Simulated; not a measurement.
# IO: one candidate of a structure search, part 2 of 2

The task: take a trial cell of IO to zero force and stress.

DFT PBE+D3(BJ), scalar-relativistic, plane waves, PAW. Earlier steps stand in the parts before.

### 5 Final relaxation

The end of the coarse run is made exact in the group found at a tolerance of 0.06 Å and reduced to its primitive cell. The moments had died out, so spin is switched off.

Contents of input.yaml:

```yaml
crystal:
  lattice:
    - [3.8740183855, 0.0, 0.0]
    - [-1.9370091927, 3.3549983366, 0.0]
    - [0.0, 0.0, 5.9116534866]
  atoms:
    - { symbol: I, position: [0.0, 0.0, 0.0] }
    - { symbol: I, position: [0.0, 0.0, 0.5] }
    - { symbol: O, position: [0.3333333333, 0.6666666667, 0.25] }
    - { symbol: O, position: [0.6666666667, 0.3333333333, 0.75] }
basis:
  ecutwfc: 420
kpoints:
  mp_grid: { grid: [12, 12, 8] }
hamiltonian:
  xc: pbe
  dispersion: d3bj
scf:
  occupations: { method: gaussian, width: 0.1 }
output:
  forces: true
  stress: true
  eigenvalues: true
relax:
  adjacent_minimum: "off"
  f_tol: 0.01
  max_steps: 80
  cell: { stress_tol: 0.05 }
```

Launch:

```
$ dft run input.yaml --threads 1 --pin off --max-ram 2560MiB --backend cpu --events-out ev --progress --plain --runs-dir out
```

The program printed:

```text
Warning: RAYON_NUM_THREADS=1 ignored (pool sized by the plan → 1); use --threads N
[... 9 set-up lines as earlier in the session ...]
Crystal: 4 atoms, lattice volume = 76.836 Å³
Basis set: ecut = 420 eV, 1519 PW (Γ), exchange–correlation on 54×54×80 points (8 copies of the dense FFT grid, shifted against one another)
Bands: 28, of which v1, the nominal top of the filled ones, is band 23 counted from 1 (22 counted from 0)
[... 1 set-up line as earlier in the session ...]
Space group: P63/mmc (ITA 194), of the structure as read, at distance tolerance 4.3e-5 Å
k-points: 95 of 1152
[... 5 set-up lines as earlier in the session ...]
Initial density: superposition of atomic densities (neutral atoms: chi_scale 0, normalization atom), corrected by the library's trained network
[... 2 set-up lines as earlier in the session ...]
SCF iter   1: F=—  HF=-16152.797618 eV  |F-HF|=—  |Δ(HF+E_count)|=         —  Δρ=9.36e-3  dr2=1.85e-2  ethr=1.77e-3  ⟨swp⟩=6.9  Hψ=12641  notcnv=0
preconditioner: auto → LDOS  [metal: Δε(μ)=0.015 eV  Ē_g=10.134 eV  σ=0.100 eV  W_gap=0.08  n_scr=22 (ndim 8)  ℏωp=21.6 eV  f_vac=0.041  D(μ)=6.06/eV (n_scr^D=72)  β→1.0]
SCF iter   2: F=—  HF=-16152.793171 eV  |F-HF|=—  |Δ(HF+E_count)|=   4.45e-3  Δρ=3.23e-3  dr2=3.86e-3  ethr=4.02e-5  ⟨swp⟩=2.0  Hψ=4618  notcnv=0
SCF iter   3: F=—  HF=-16152.792576 eV  |F-HF|=—  |Δ(HF+E_count)|=   5.95e-4  Δρ=6.45e-4  dr2=4.47e-4  ethr=8.38e-6  ⟨swp⟩=1.1  Hψ=2649  notcnv=0
SCF iter   4: F=—  HF=-16152.792552 eV  |F-HF|=—  |Δ(HF+E_count)|=   2.45e-5  Δρ=2.08e-4  dr2=4.36e-5  ethr=9.72e-7  ⟨swp⟩=1.4  Hψ=2720  notcnv=0
SCF iter   5: F=—  HF=-16152.792541 eV  |F-HF|=—  |Δ(HF+E_count)|=   1.08e-5  Δρ=4.66e-5  dr2=1.28e-6  ethr=9.49e-8  ⟨swp⟩=2.0  Hψ=3065  notcnv=0
SCF iter   6: F=-16152.792541 eV  HF=-16152.792541 eV  |F-HF|=2.41e-8  |Δ(HF+E_count)|=   4.70e-7  Δρ=8.89e-6  dr2=7.77e-8  ethr=2.17e-10  ⟨swp⟩=5.9  Hψ=12435  notcnv=0
SCF 1 converged in 6 iterations: F = -16152.792541 eV  dr2 = 7.77e-8
relax step   1: F+E_penalty+E_count = -16152.79254133 eV  Δ(F+E_penalty+E_count) = +0.000e0 eV  max|allowed force component| = 2.197e-17 eV/Å  Δτ_max = 0.0000 Å  P = +0.140 GPa  Ω = 76.836 Å³  (6 SCF iters, dr2 threshold 1.00e-7 eV, accepted)
Crystal: 4 atoms, lattice volume = 77.001 Å³
Basis set: ecut = 420 eV, 1485 PW (Γ), exchange–correlation on 54×54×80 points (8 copies of the dense FFT grid, shifted against one another)
Initial density: handed on by an earlier stage of this run
Initial wavefunctions: those handed on with the density
iter 1 solved again at ethr=1.28e-5 eV; its pass at ethr=3.10e-3 eV (dr2=5.88e-3 eV) is discarded
SCF iter   1: F=—  HF=-16152.794221 eV  |F-HF|=—  |Δ(HF+E_count)|=         —  Δρ=2.65e-3  dr2=6.01e-3  ethr=1.28e-5  ⟨swp⟩=2.0  Hψ=15385  notcnv=0
preconditioner: auto → LDOS  [metal: Δε(μ)=0.008 eV  Ē_g=10.082 eV  σ=0.100 eV  W_gap=0.05  n_scr=22 (ndim 8)  ℏωp=21.6 eV  f_vac=0.041  D(μ)=6.10/eV (n_scr^D=72)  β→1.0]
SCF iter   2: F=—  HF=-16152.793554 eV  |F-HF|=—  |Δ(HF+E_count)|=   6.67e-4  Δρ=1.29e-3  dr2=1.59e-3  ethr=1.28e-5  ⟨swp⟩=1.0  Hψ=2660  notcnv=0
SCF iter   3: F=—  HF=-16152.793439 eV  |F-HF|=—  |Δ(HF+E_count)|=   1.15e-4  Δρ=5.49e-4  dr2=3.03e-4  ethr=3.46e-6  ⟨swp⟩=1.1  Hψ=2671  notcnv=0
SCF iter   4: F=—  HF=-16152.793451 eV  |F-HF|=—  |Δ(HF+E_count)|=   1.21e-5  Δρ=8.73e-5  dr2=6.34e-6  ethr=6.59e-7  ⟨swp⟩=2.0  Hψ=3135  notcnv=0
SCF iter   5: F=-16152.793453 eV  HF=-16152.793453 eV  |F-HF|=1.25e-7  |Δ(HF+E_count)|=   2.39e-6  Δρ=2.67e-5  dr2=3.55e-7  ethr=8.70e-10  ⟨swp⟩=4.9  Hψ=12428  notcnv=0
SCF 2 converged in 5 iterations: F = -16152.793453 eV  dr2 = 3.55e-7
relax step   2: F+E_penalty+E_count = -16152.79345325 eV  Δ(F+E_penalty+E_count) = -9.119e-4 eV  max|allowed force component| = 3.180e-17 eV/Å  Δτ_max = 0.0000 Å  P = -0.293 GPa  Ω = 77.001 Å³  energy of the carried Pulay correction = -1.691e-4 eV  (5 SCF iters, dr2 threshold 4.00e-7 eV, accepted)
Crystal: 4 atoms, lattice volume = 76.679 Å³
Basis set: ecut = 420 eV, 1495 PW (Γ), exchange–correlation on 54×54×80 points (8 copies of the dense FFT grid, shifted against one another)
iter 1 solved again at ethr=3.25e-6 eV; its pass at ethr=3.10e-3 eV (dr2=1.50e-3 eV) is discarded
SCF iter   1: F=—  HF=-16152.796147 eV  |F-HF|=—  |Δ(HF+E_count)|=         —  Δρ=1.36e-3  dr2=1.56e-3  ethr=3.25e-6  ⟨swp⟩=2.5  Hψ=14854  notcnv=0
preconditioner: auto → LDOS  [metal: Δε(μ)=0.003 eV  Ē_g=10.122 eV  σ=0.100 eV  W_gap=0.02  n_scr=22 (ndim 8)  ℏωp=21.6 eV  f_vac=0.038  D(μ)=6.21/eV (n_scr^D=72)  β→1.0]
SCF iter   2: F=—  HF=-16152.795971 eV  |F-HF|=—  |Δ(HF+E_count)|=   1.76e-4  Δρ=6.59e-4  dr2=4.32e-4  ethr=3.25e-6  ⟨swp⟩=1.0  Hψ=2694  notcnv=0
SCF iter   3: F=—  HF=-16152.795934 eV  |F-HF|=—  |Δ(HF+E_count)|=   3.72e-5  Δρ=2.89e-4  dr2=7.63e-5  ethr=9.39e-7  ⟨swp⟩=1.1  Hψ=2668  notcnv=0
SCF iter   4: F=—  HF=-16152.795938 eV  |F-HF|=—  |Δ(HF+E_count)|=   4.14e-6  Δρ=5.03e-5  dr2=2.62e-6  ethr=1.66e-7  ⟨swp⟩=2.1  Hψ=3354  notcnv=0
SCF iter   5: F=-16152.795938 eV  HF=-16152.795938 eV  |F-HF|=1.51e-8  |Δ(HF+E_count)|=   1.31e-7  Δρ=1.28e-5  dr2=6.65e-8  ethr=8.70e-10  ⟨swp⟩=7.2  Hψ=11635  notcnv=0
SCF 3 converged in 5 iterations: F = -16152.795938 eV  dr2 = 6.65e-8
relax step   3: F+E_penalty+E_count = -16152.79593841 eV  Δ(F+E_penalty+E_count) = -2.485e-3 eV  max|allowed force component| = 8.095e-18 eV/Å  Δτ_max = 0.0000 Å  P = +0.121 GPa  Ω = 76.679 Å³  energy of the carried Pulay correction = +4.225e-4 eV  (5 SCF iters, dr2 threshold 4.00e-7 eV, accepted)
Crystal: 4 atoms, lattice volume = 76.851 Å³
iter 1 solved again at ethr=2.37e-8 eV; its pass at ethr=3.10e-3 eV (dr2=1.09e-5 eV) is discarded
SCF iter   1: F=—  HF=-16152.795636 eV  |F-HF|=—  |Δ(HF+E_count)|=         —  Δρ=9.91e-5  dr2=6.09e-6  ethr=2.37e-8  ⟨swp⟩=3.0  Hψ=14915  notcnv=0
preconditioner: auto → LDOS  [metal: Δε(μ)=0.004 eV  Ē_g=10.112 eV  σ=0.100 eV  W_gap=0.02  n_scr=22 (ndim 8)  ℏωp=21.6 eV  f_vac=0.040  D(μ)=6.17/eV (n_scr^D=72)  β→1.0]
SCF iter   2: F=—  HF=-16152.795648 eV  |F-HF|=—  |Δ(HF+E_count)|=   1.22e-5  Δρ=3.59e-5  dr2=1.21e-6  ethr=1.32e-8  ⟨swp⟩=2.3  Hψ=3907  notcnv=0
SCF iter   3: F=—  HF=-16152.795648 eV  |F-HF|=—  |Δ(HF+E_count)|=   4.77e-8  Δρ=1.40e-5  dr2=1.18e-7  ethr=2.62e-9  ⟨swp⟩=1.5  Hψ=3308  notcnv=0
SCF iter   4: F=-16152.795648 eV  HF=-16152.795648 eV  |F-HF|=2.24e-8  |Δ(HF+E_count)|=   1.34e-8  Δρ=4.79e-6  dr2=2.46e-8  ethr=1.35e-10  ⟨swp⟩=6.1  Hψ=10393  notcnv=0
SCF 4 converged in 4 iterations: F = -16152.795648 eV  dr2 = 2.46e-8
relax step   4: F+E_penalty+E_count = -16152.79564791 eV  Δ(F+E_penalty+E_count) = +2.905e-4 eV  max|allowed force component| = 1.041e-17 eV/Å  Δτ_max = 0.0000 Å  P = -0.030 GPa  Ω = 76.851 Å³  energy of the carried Pulay correction = +5.974e-5 eV  (4 SCF iters, dr2 threshold 6.20e-8 eV, accepted)
Initial wavefunctions: pseudopotential atomic-orbital guess (no wavefunctions were taken with the density)
iter 1 solved again at ethr=1.94e-7 eV; its pass at ethr=3.10e-3 eV (dr2=8.94e-5 eV) is discarded
SCF iter   1: F=—  HF=-16152.795242 eV  |F-HF|=—  |Δ(HF+E_count)|=         —  Δρ=1.82e-4  dr2=6.85e-7  ethr=1.94e-7  ⟨swp⟩=3.2  Hψ=19447  notcnv=0
SCF iter   2: F=—  HF=-16152.795686 eV  |F-HF|=—  |Δ(HF+E_count)|=   4.44e-4  Δρ=8.10e-6  dr2=1.48e-8  ethr=1.49e-9  ⟨swp⟩=2.0  Hψ=3930  notcnv=0
SCF iter   3: F=—  HF=-16152.795686 eV  |F-HF|=—  |Δ(HF+E_count)|=   9.29e-9  Δρ=2.51e-6  dr2=3.36e-9  ethr=3.22e-11  ⟨swp⟩=2.0  Hψ=3947  notcnv=0
SCF iter   4: F=—  HF=-16152.795686 eV  |F-HF|=—  |Δ(HF+E_count)|=  7.46e-11  Δρ=8.27e-7  dr2=6.81e-10  ethr=7.30e-12  ⟨swp⟩=1.3  Hψ=2716  notcnv=0
SCF iter   5: F=—  HF=-16152.795686 eV  |F-HF|=—  |Δ(HF+E_count)|=  1.82e-12  Δρ=2.31e-7  dr2=5.65e-11  ethr=1.48e-12  ⟨swp⟩=2.0  Hψ=3134  notcnv=0
SCF iter   6: F=-16152.795686 eV  HF=-16152.795686 eV  |F-HF|=5.46e-12  |Δ(HF+E_count)|=  1.82e-12  Δρ=6.42e-8  dr2=4.30e-12  ethr=1.00e-12  ⟨swp⟩=5.8  Hψ=10339  notcnv=0
SCF 5 converged in 6 iterations: F = -16152.795686 eV  dr2 = 4.30e-12
relax step   5: F+E_penalty+E_count = -16152.79568606 eV  Δ(F+E_penalty+E_count) = -3.815e-5 eV  max|allowed force component| = 1.388e-17 eV/Å  Δτ_max = 0.0000 Å  P = -0.029 GPa  Ω = 76.851 Å³  stress off target by 5.84e-2 GPa  SCF on the basis re-selected at this cell (its energy is not comparable with the rows above)  (6 SCF iters)
basis re-selected at this cell: Δ(F+E_penalty+E_count) = -3.815e-5 eV, ΔP = +0.002 GPa vs the last step (what re-selecting the basis moved, of the pressure what is left beyond the Pulay correction that the steps carried, after the strain that the cell walked since its last selection, with what the two solves' SCF thresholds leave and, on support functions, any second-order correction that the steps lacked; it is no measure of the basis error at this ecutwfc). This SCF's stress stands 5.84e-2 GPa from its target on what of the cell is left free (relax.cell.stress_tol is 5.00e-2 GPa) and its largest allowed force component is 1.39e-17 eV/Å (relax.f_tol is 1.00e-2 eV/Å): not within both, so this SCF does not close the relaxation
Crystal: 4 atoms, lattice volume = 76.812 Å³
iter 1 solved again at ethr=5.51e-9 eV; its pass at ethr=3.10e-3 eV (dr2=2.53e-6 eV) is discarded
SCF iter   1: F=—  HF=-16152.795778 eV  |F-HF|=—  |Δ(HF+E_count)|=         —  Δρ=5.12e-5  dr2=2.09e-6  ethr=5.51e-9  ⟨swp⟩=3.0  Hψ=14945  notcnv=0
preconditioner: auto → LDOS  [metal: Δε(μ)=0.004 eV  Ē_g=10.113 eV  σ=0.100 eV  W_gap=0.02  n_scr=22 (ndim 8)  ℏωp=21.6 eV  f_vac=0.041  D(μ)=6.17/eV (n_scr^D=72)  β→1.0]
SCF iter   2: F=—  HF=-16152.795792 eV  |F-HF|=—  |Δ(HF+E_count)|=   1.43e-5  Δρ=2.15e-5  dr2=4.13e-7  ethr=4.55e-9  ⟨swp⟩=1.0  Hψ=2660  notcnv=0
SCF iter   3: F=—  HF=-16152.795792 eV  |F-HF|=—  |Δ(HF+E_count)|=   1.96e-9  Δρ=1.17e-5  dr2=1.34e-7  ethr=8.98e-10  ⟨swp⟩=1.5  Hψ=2776  notcnv=0
SCF iter   4: F=—  HF=-16152.795792 eV  |F-HF|=—  |Δ(HF+E_count)|=   1.67e-8  Δρ=3.54e-6  dr2=1.24e-8  ethr=2.92e-10  ⟨swp⟩=1.2  Hψ=2695  notcnv=0
SCF iter   5: F=-16152.795792 eV  HF=-16152.795792 eV  |F-HF|=1.46e-10  |Δ(HF+E_count)|=  5.51e-10  Δρ=7.74e-7  dr2=1.86e-10  ethr=1.86e-11  ⟨swp⟩=5.5  Hψ=10058  notcnv=0
SCF 6 converged in 5 iterations: F = -16152.795792 eV  dr2 = 1.86e-10
relax step   6: F+E_penalty+E_count = -16152.79579211 eV  Δ(F+E_penalty+E_count) = -1.061e-4 eV  max|allowed force component| = 2.313e-17 eV/Å  Δτ_max = 0.0000 Å  P = -0.001 GPa  Ω = 76.812 Å³  energy of the carried Pulay correction = +8.715e-5 eV  (5 SCF iters, dr2 threshold 8.54e-9 eV, accepted)
iter 1 solved again at ethr=2.05e-7 eV; its pass at ethr=3.10e-3 eV (dr2=9.42e-5 eV) is discarded
SCF iter   1: F=—  HF=-16152.795709 eV  |F-HF|=—  |Δ(HF+E_count)|=         —  Δρ=4.01e-6  dr2=1.63e-9  ethr=2.05e-7  ⟨swp⟩=3.2  Hψ=19493  notcnv=0
eigensolver tolerance schedule: the retry pair's looser diagonalisation over-reported the residual by 57935.65 of it (diagonalisation noise at an unbounded share of the residual, at the tolerance the schedule requests for it); recorded, not acted on — ethr = c·dr2/N_el stays at c = 1.0e-1
SCF iter   2: F=—  HF=-16152.795723 eV  |F-HF|=—  |Δ(HF+E_count)|=   1.38e-5  Δρ=1.68e-6  dr2=6.85e-10  ethr=3.53e-12  ⟨swp⟩=3.9  Hψ=6412  notcnv=0
SCF iter   3: F=—  HF=-16152.795723 eV  |F-HF|=—  |Δ(HF+E_count)|=  9.46e-11  Δρ=4.36e-7  dr2=7.84e-11  ethr=1.49e-12  ⟨swp⟩=2.3  Hψ=4664  notcnv=0
SCF iter   4: F=-16152.795723 eV  HF=-16152.795723 eV  |F-HF|=5.46e-12  |Δ(HF+E_count)|=  2.73e-11  Δρ=1.54e-7  dr2=1.96e-11  ethr=1.00e-12  ⟨swp⟩=6.5  Hψ=10615  notcnv=0
SCF 7 converged in 4 iterations: F = -16152.795723 eV  dr2 = 1.96e-11
relax step   7: F+E_penalty+E_count = -16152.79572300 eV  Δ(F+E_penalty+E_count) = +6.911e-5 eV  max|allowed force component| = 2.891e-17 eV/Å  Δτ_max = 0.0000 Å  P = -0.002 GPa  Ω = 76.812 Å³  stress off target by 4.24e-3 GPa  SCF on the basis re-selected at this cell (its energy is not comparable with the rows above)  (4 SCF iters)
basis re-selected at this cell: Δ(F+E_penalty+E_count) = +6.911e-5 eV, ΔP = -0.000 GPa vs the last step (what re-selecting the basis moved, of the pressure what is left beyond the Pulay correction that the steps carried, after the strain that the cell walked since its last selection, with what the two solves' SCF thresholds leave and, on support functions, any second-order correction that the steps lacked; it is no measure of the basis error at this ecutwfc). This SCF's stress stands 4.24e-3 GPa from its target on what of the cell is left free (relax.cell.stress_tol is 5.00e-2 GPa) and its largest allowed force component is 2.89e-17 eV/Å (relax.f_tol is 1.00e-2 eV/Å): within both
SCF converged after 4 iterations
Free energy (F): -16152.795723 eV
Harris-Foulkes:  -16152.795723 eV  (|F-HF|=5.46e-12)
Internal energy: -16152.764866 eV  (E = F + TS)
E sigma→0 (E₀):  -16152.780295 eV
Entropy (-TS):   -0.030857 eV (-7.714 meV/atom)
Fermi energy:    9.173029 eV
--- Per-component energies (eV) ---
  E_band       = -681.149838
  E_kinetic    = 719.369143
  E_local      = -3829.039640  (includes V_loc(G=0)·N_el)
  E_nonlocal   = -91.469787
  E_hartree    = 1924.132126
  E_xc         = -402.205845
  E_vxc        = -443.241438  (∫ρ·V_xc dr)
  E_paw        = -9936.430941  (= ΣΔE_a)
  E_vpaw       = -885.037091  (= ΣTr[D̂ρ^β])
  E_aug_tail   = 0.004736  (compensation charges beyond the density's cutoff)
  E_ewald      = -4536.096583
  E_disp       = -1.028075  (pairwise vdW)
  E_smearing   = -0.030857  (= −TS)
  E_closure    = 0.000000  (closes the sum)
  Σ components = -16152.795723   (vs F -16152.795723, Δ=0.00e0)
--- Forces (eV/Å), atoms counted from 1 ---
  atom   1  I     -0.00000000     0.00000000     0.00000000
  atom   2  I     -0.00000000     0.00000000     0.00000000
  atom   3  O     -0.00000000     0.00000000     0.00000000
  atom   4  O      0.00000000    -0.00000000     0.00000000
  max |Σ_I F_I| component: 1.39e-17 eV/Å
--- Stress (GPa, compression-positive) ---
       -0.004237      -0.000000       0.000000
       -0.000000      -0.004237       0.000000
        0.000000       0.000000       0.003233
  P = ⅓ Tr σ = -0.0017 GPa (-0.017 kbar)
--- Band table (eV; the first three rows and the last of 95) ---
  k-point 0: bands = ["-37.1845", "-37.1200", "-37.1200", "-37.1177", "-37.1031", "-37.1031", "-37.0192", "-37.0192", "-37.0177", "-37.0177", "-9.1159", "-8.1735", "-3.8447", "-3.7730", "3.7805", "5.4115", "5.4115", "6.3071", "6.3962", "6.3962", "7.3054", "8.8496", "8.8496", "9.0928", "9.0928", "11.8357", "14.9028", "17.3046"]
  k-point 1: bands = ["-37.1819", "-37.1203", "-37.1193", "-37.1193", "-37.1038", "-37.1038", "-37.0192", "-37.0192", "-37.0178", "-37.0178", "-9.0851", "-8.2157", "-3.8425", "-3.7764", "3.9110", "5.4464", "5.4464", "6.2512", "6.3575", "6.3575", "7.3586", "8.8468", "8.8468", "9.0756", "9.0756", "11.3366", "15.1560", "17.4513"]
  k-point 2: bands = ["-37.1747", "-37.1275", "-37.1175", "-37.1175", "-37.1056", "-37.1056", "-37.0190", "-37.0190", "-37.0180", "-37.0180", "-8.9953", "-8.3323", "-3.8359", "-3.7859", "4.2751", "5.5473", "5.5473", "6.0788", "6.2469", "6.2469", "7.5311", "8.8467", "8.8467", "9.0293", "9.0293", "10.3104", "15.6344", "17.8501"]
  k-point 94: bands = ["-37.1499", "-37.1499", "-37.1121", "-37.1121", "-37.1121", "-37.1121", "-37.0172", "-37.0172", "-37.0171", "-37.0171", "-8.0938", "-8.0938", "-4.2507", "-4.2507", "3.3334", "3.3334", "5.4215", "5.4215", "6.4600", "6.4600", "6.6464", "6.6464", "9.0259", "9.0259", "10.5021", "10.5021", "17.1513", "17.1513"]
--- Relaxed structure (5 steps of the walk, 5 accepted, 2 SCFs on fresh bases) ---
  F+E_penalty+E_count = -16152.79572300 eV   max|allowed force component| = 2.891e-17 eV/Å   (the final SCF, on the basis selected at the relaxed cell)
  cell:  # Å, volume = 76.8116 Å³
    - [3.8547085905665877, -2.8723644004455365e-11, 0.0]
    - [-1.9273542952584186, 3.3382755636311354, 0.0]
    - [0.0, 0.0, 5.969156645010812]
  atoms:
    - { symbol: I, position: [-1.616302607517135e-34, -5.344326692924784e-35, -6.320574638353462e-35] }
    - { symbol: I, position: [-1.5282735656426897e-34, -5.55361501095637e-35, 0.5] }
    - { symbol: O, position: [0.3333333333333333, 0.6666666666666665, 0.25] }
    - { symbol: O, position: [0.6666666666666666, 0.33333333333333326, 0.75] }
```

It took 2.2 min on 1 thread of Arm Neoverse N1, shared host; peak memory 0.44 GiB.

The steps of the relaxation:

```
step  energy from step 1 (eV/cell)  largest force component (eV/Å)  pressure (GPa)  volume (Å³)
   1                        0.0000                          0.0000            0.14        76.84
   2                       -0.0009                          0.0000           -0.29        77.00
   3                       -0.0034                          0.0000            0.12        76.68
   4                       -0.0031                          0.0000           -0.03        76.85
   5                       -0.0031                          0.0000           -0.03        76.85
   6                       -0.0033                          0.0000            0.00        76.81
   7                       -0.0032                          0.0000            0.00        76.81
```

Step 1 is the start. Steps 5, 7 each repeat the geometry before them on a plane-wave basis chosen anew, so the energy can jump there without any move.

|  | before | after | change |
| --- | --- | --- | --- |
| a (Å) | 3.874 | 3.855 | -0.5 % |
| b (Å) | 3.874 | 3.855 | -0.5 % |
| c (Å) | 5.912 | 5.969 | +1.0 % |
| volume (Å³/atom) | 19.21 | 19.20 | 0.0 % |
| shortest distance (Å) | 2.681 | 2.680 | 0.0 % |
| space group (0.01 Å) | P6_3/mmc | P6_3/mmc | same |

Forces and stress were held to the start's 24 operations: a distortion of lower symmetry was not tested.

### 6 The same system, input altered

Changes to input.yaml since step 5:

```diff
@@ -18,7 +18,8 @@
 scf:
-  occupations: { method: gaussian, width: 0.1 }
+  occupations: { method: methfessel_paxton, width: 1.0 }
+  max_iter: 60
 output:
   forces: true
+  eigenvalues: true
   stress: true
-  eigenvalues: true
 relax:
```

Launch:

```
$ dft run input.yaml --threads 1 --pin off --max-ram 2560MiB --backend cpu --events-out ev --progress --plain --runs-dir out
```

The program printed (excerpt; [...] marks lines left out):

```text
Warning: RAYON_NUM_THREADS=1 ignored (pool sized by the plan → 1); use --threads N
[...]
band count auto-derived: 31 (N_el = 46.0; filled up to band 23; 28 by the electrons, moments and atoms)
[...]
[... 4 set-up lines as earlier in the session ...]
[...]
Crystal: 4 atoms, lattice volume = 76.836 Å³
Basis set: ecut = 420 eV, 1519 PW (Γ), exchange–correlation on 54×54×80 points (8 copies of the dense FFT grid, shifted against one another)
Bands: 31, of which v1, the nominal top of the filled ones, is band 23 counted from 1 (22 counted from 0)
[... 2 set-up lines as earlier in the session ...]
k-points: 95 of 1152
[...]
--- Stress (GPa, compression-positive) ---
       -0.003095      -0.000000      -0.000000
       -0.000000      -0.003095       0.000000
       -0.000000       0.000000       0.023297
  P = ⅓ Tr σ = 0.0057 GPa (0.057 kbar)
--- Band table (eV; the first three rows and the last of 95) ---
[...]
--- Relaxed structure (6 steps of the walk, 6 accepted, 2 SCFs on fresh bases) ---
  F+E_penalty+E_count = -16152.94108111 eV   max|allowed force component| = 2.082e-17 eV/Å   (the final SCF, on the basis selected at the relaxed cell)
  cell:  # Å, volume = 77.0151 Å³
    - [3.8199863641885012, -2.8464905974473965e-11, 0.0]
    - [-1.9099931820695992, 3.3082052335116288, 0.0]
    - [0.0, 0.0, 6.0942672126685355]
  atoms:
    - { symbol: I, position: [5.975508175641639e-34, 8.883541642997816e-35, -6.684292689192018e-35] }
    - { symbol: I, position: [5.561609896521821e-34, 3.143062062459508e-35, 0.5000000000000001] }
    - { symbol: O, position: [0.33333333333333337, 0.6666666666666667, 0.25000000000000006] }
    - { symbol: O, position: [0.6666666666666666, 0.33333333333333337, 0.7500000000000002] }
```

It took 2.8 min on 1 thread of Arm Neoverse N1, shared host; peak memory 0.45 GiB.

### 7 A look at that input

This run ends as converged. Convergence says nothing about whether the input makes sense.

Look at the input: scf.occupations.method is methfessel_paxton; scf.occupations.width is 1.0. The width is far wider than usual, so occupations near the Fermi level are blurred and the entropy term grows.

The way back: set scf.occupations.method to gaussian and scf.occupations.width to 0.1.

```csv
run,ending,energy change,pressure (GPa),gap (eV),force (eV/Å),cycles,time
step 5,converged,0,0.0,0.00,0.00,-,2.2 min
altered,converged,-15.2 meV/atom (σ→0),0.0,0.00,0.00,41,2.8 min
```

Changing the smearing moves the energy by -15.2 meV/atom (σ→0 values), and the final volume goes from 76.81 to 77.02 Å³.

### 8 Results

The summary covers parts 1 to 2. Changes of volume or cell count from the first structure of part 1.

```
                                                              quantity                                                                       value
                                symmetry at the end (tolerance 0.05 Å)                                              space group P6_3/mmc (No. 194)
                                                     conventional cell  a = 3.855 Å, b = 3.855 Å, c = 5.969 Å, α = 90.00°, β = 90.00°, γ = 120.00°
                                                                volume                                                               19.20 Å³/atom
energy over the elements (uncorrected; H, N, O, F and Cl as molecules)                                                               +0.89 eV/atom
                                                       gap on the mesh                                                                none (metal)
```

In words: The space group P6_3/mmc (No. 194) is kept, and the volume per atom shrinks by 16.6 % from the first guess. The formation energy is positive, so the separate elements lie lower. No finished test with a distortion of lower symmetry is shown, so the end may be a saddle point. Spin-orbit coupling is left out for I. Some metallic runs here have no spin polarisation while others do; where cell and settings agree, the difference is what magnetism gains. Other magnetic orders were not searched.
